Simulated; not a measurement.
# One shape, several levels: SrO (SMILES [O][Sr])

Wanted: a comparison of 6 runs (BHLYP/STO-3G, BLYP/STO-3G, SVWN5/STO-3G, r2SCAN/STO-3G, BCCD(T)/STO-3G, UCCSD(T)/STO-3G) of SrO. 

Program for the calculation: unnamed code.

8 further runs of the same task are left out: 8 that didn't finish.

## (1) The system as given

SrO: 2 atoms, total charge 0, spin state singlet. As SMILES, `[O][Sr]`. The Sr2–O1 distance was set to 2.504 Å, away from the relaxed value.

Bond lengths: O1–Sr2 2.504 Å.

## (2) A single-point energy at BHLYP/STO-3G (run 1)

File input.yaml:

```yaml
crystal:
  periodic: [false, false, false]
  atoms:
    - symbol: O
      position_ang: [0.000000, 0.000000, -0.500830]
    - symbol: Sr
      position_ang: [0.000000, 0.000000, 2.003170]
basis:
  gaussian: {orbitals: STO-3G}
hamiltonian: {xc: {name: BHLYP}}
accuracy: high
```

Started as:

```console
$ dft run input.yaml --threads 1 --pin off --max-ram 2610MiB --events-out events.jsonl --progress --plain --runs-dir runs
```

What it wrote:

```text
Warning: RAYON_NUM_THREADS=1 ignored (pool sized by the plan → 1); use --threads N
Functional definition: BHLYP
  name "BHLYP"
  parameter a = 0.5
  exchange = (1 - a)*b88_x + a*exact_x
  correlation = lyp_c
374 factors; integrals over basis functions are off by at most 2.7e-8 eV
mean field evaluation 1: about -86371.0840 eV, gradient 3.8e1 eV
mean field evaluation 2: about -86165.2498 eV, gradient 1.4e2 eV
mean field evaluation 4: about -86370.6669 eV, gradient 6.2e1 eV
mean field evaluation 8: about -86387.9676 eV, gradient 3.8e-1 eV
mean field evaluation 16: about -86387.9690 eV, gradient 1.1e-8 eV
mean field -86387.96904576 eV, -3174.6993065631 hartree, gradient 1.1e-8 eV, S^2 0.000000; 1 other end points of the search recorded, 0 dependent functions left out
reference -86387.96906194 eV, -3174.6993071577 hartree; 23, 23 occupied and 4, 4 virtual orbitals, 374 factors
Total energy: -86387.96906194 eV, -3174.6993071577 hartree
```

Run time: 2.3 s. Hardware: 1 thread of Arm Neoverse V1, shared host; peak memory 0.1 GiB.

## (3) A single-point energy at BLYP/STO-3G (run 2)

File in.yaml:

```yaml
crystal:
  periodic: [false, false, false]
  atoms:
    - {symbol: O, position_ang: [0.000000, 0.000000, -0.500830]}
    - {symbol: Sr, position_ang: [0.000000, 0.000000, 2.003170]}
basis:
  gaussian:
    orbitals: STO-3G
hamiltonian:
  xc: {name: BLYP}
accuracy: high
```

Started as:

```console
$ dft run in.yaml --threads 1 --pin off --max-ram 2610MiB --events-out events.jsonl --progress --plain --runs-dir runs
```

What it wrote:

```text
Warning: RAYON_NUM_THREADS=1 ignored (pool sized by the plan → 1); use --threads N
Functional definition: BLYP
  name "BLYP"
  parameter beta = 0.0042
  parameter a = 0.04918
  parameter b = 0.132
  parameter c = 0.2533
  parameter d = 0.349
  exchange = b88_x(beta = beta)
  correlation = lyp_c(a = a, b = b, c = c, d = d)
374 factors; integrals over basis functions are off by at most 2.7e-8 eV
mean field evaluation 1: about -86363.2250 eV, gradient 4.1e1 eV
mean field evaluation 2: about -86073.0850 eV, gradient 2.1e2 eV
mean field evaluation 4: about -86371.5751 eV, gradient 4.1e1 eV
mean field evaluation 8: about -86376.3165 eV, gradient 2.1e1 eV
mean field evaluation 16: about -86382.4782 eV, gradient 4.4e-4 eV
mean field evaluation 32: about -86379.8765 eV, gradient 6.1e0 eV
mean field -86382.47818181 eV, -3174.4975210348 hartree, gradient 5.2e-9 eV, S^2 0.000000; 4 other end points of the search recorded, 0 dependent functions left out
reference -86382.47821394 eV, -3174.4975222155 hartree; 23, 23 occupied and 4, 4 virtual orbitals, 374 factors
Total energy: -86382.47821394 eV, -3174.4975222155 hartree
```

Wall time 3.3 s (1 thread of Arm Neoverse V1, shared host); peak memory 0.1 GiB.

Runs 3 to 4 aren't shown in full; the table further down has their settings and results.

## (4) The energy at BCCD(T)/STO-3G (run 5)

in.yaml: that of step 3 with these lines changed.

```diff
@@ -8,4 +8,7 @@
     orbitals: STO-3G
-hamiltonian:
-  xc: {name: BLYP}
+correlation:
+  method: bccd_t
+  frozen_orbitals: {O: 1, Sr: 14}
 accuracy: high
+scf:
+  omitted_lower_state_checks: [cluster_reference, increment]
```

Started as:

```console
$ dft run in.yaml --threads 1 --pin off --max-ram 2610MiB --events-out events.jsonl --progress --plain --runs-dir runs
```

What it wrote, shortened:

```text
Warning: RAYON_NUM_THREADS=1 ignored (pool sized by the plan → 1); use --threads N
Functional definition: HF
  name "HF"
[...]
374 factors; integrals over basis functions are off by at most 2.7e-8 eV
[...]
mean field -86336.34974390 eV, -3172.8023322087 hartree, gradient 1.4e-8 eV, S^2 0.000000; 9 other end points of the search recorded, 0 dependent functions left out; unrestricted orbitals would lower it
15 core orbitals not correlated: weight in the atoms' cores, before any rotation towards them, 1.000 or more for the frozen orbitals, at most 0.000 for the correlated occupied ones
reference -86336.34974390 eV, -3172.8023322087 hartree; 8, 8 occupied and 4, 4 virtual orbitals, 374 factors
second order -1.31249255 eV of doubles, -0.00000000 eV of singles
cycle   1  -1.63982806 eV  change   -3.3e-1 eV  update   1.1e-1
[...]
cycle  33  -2.14698072 eV  change  -4.5e-10 eV  update  2.9e-10
perturbative correction -0.14700186 eV, -0.0054022188 hartree
Total energy: -86338.64372648 eV, -3172.8866345137 hartree
Checks for a lower state left out: cluster_reference, increment
```

It took 0.62 s on 1 thread of Arm Neoverse V1, shared host.

## (5) A single-point energy at UCCSD(T)/STO-3G (run 6)

File in.yaml:

```yaml
basis:
  gaussian:
    orbitals: STO-3G
crystal:
  periodic: [false, false, false]
  atoms:
    - symbol: O
      position_ang: [0.000000, 0.000000, -0.500830]
    - symbol: Sr
      position_ang: [0.000000, 0.000000, 2.003170]
magnetization:
  spin_polarized: true
correlation:
  method: ccsd_t
  frozen_orbitals: {O: 1, Sr: 14}
accuracy: high
scf:
  omitted_lower_state_checks: [cluster_reference, increment]
```

Started as:

```console
$ dft run in.yaml --threads 1 --pin off --max-ram 2610MiB --events-out events.jsonl --progress --plain --runs-dir runs
```

What it wrote:

```text
Warning: RAYON_NUM_THREADS=1 ignored (pool sized by the plan → 1); use --threads N
[... 23 lines left out ...]
15 core orbitals not correlated: weight in the atoms' cores, before any rotation towards them, 1.000 or more for the frozen orbitals, at most 0.000 for the correlated occupied ones
[... 49 lines left out ...]
WARN: these amplitudes may be one of several solutions (largest doubles amplitude 0.38, level shift 0.83 eV)
Total energy: -86340.13675458 eV, -3172.9415022841 hartree
Checks for a lower state left out: cluster_reference, increment
```

It took 2.5 s on 1 thread of Arm Neoverse V1, shared host.

## (6) The series

```tsv
run	level	frozen core orbitals	energy (Eh)	wall time
1	BHLYP/STO-3G	–	-3174.699307	2.3 s
2	BLYP/STO-3G	–	-3174.497522	3.3 s
3	SVWN5/STO-3G	–	-3169.929404	1.7 s
4	r2SCAN/STO-3G	–	-3174.637506	9.3 s
5	BCCD(T)/STO-3G	15	-3172.886635	0.62 s
6	UCCSD(T)/STO-3G	15	-3172.941502	2.5 s
```

## (7) Results

| quantity | value |
| --- | --- |
| run 6: total energy | -3172.94150 Eh |
| run 6: correlation energy (15 core orbitals frozen) | -61.4 mEh |
| run 6: (T) correction | -4.11 mEh |
| run 6: ⟨S²⟩ of the reference determinant | 1.080 |
| run 6: T1 diagnostic | 0.025 |

Totals of different functionals can't be ranked against each other. In run 5 the log says that unrestricted orbitals would lower the reference, so the values rest on an unstable closed-shell determinant (other closed-shell runs at this shape may share the fault). In runs 1, 2, 3, 4, 5, 6 the basis is minimal, so the values are rough. In runs 1, 2, 3, 4, 5, 6 relativity is left out where basis or elements ask for it. Spin contamination of the reference: run 6 ⟨S²⟩ = 1.08. Where it is this large, the reference is a mixture of spin states, and values that rest on it are in doubt. All runs together took 20 s, the longest 9.3 s.
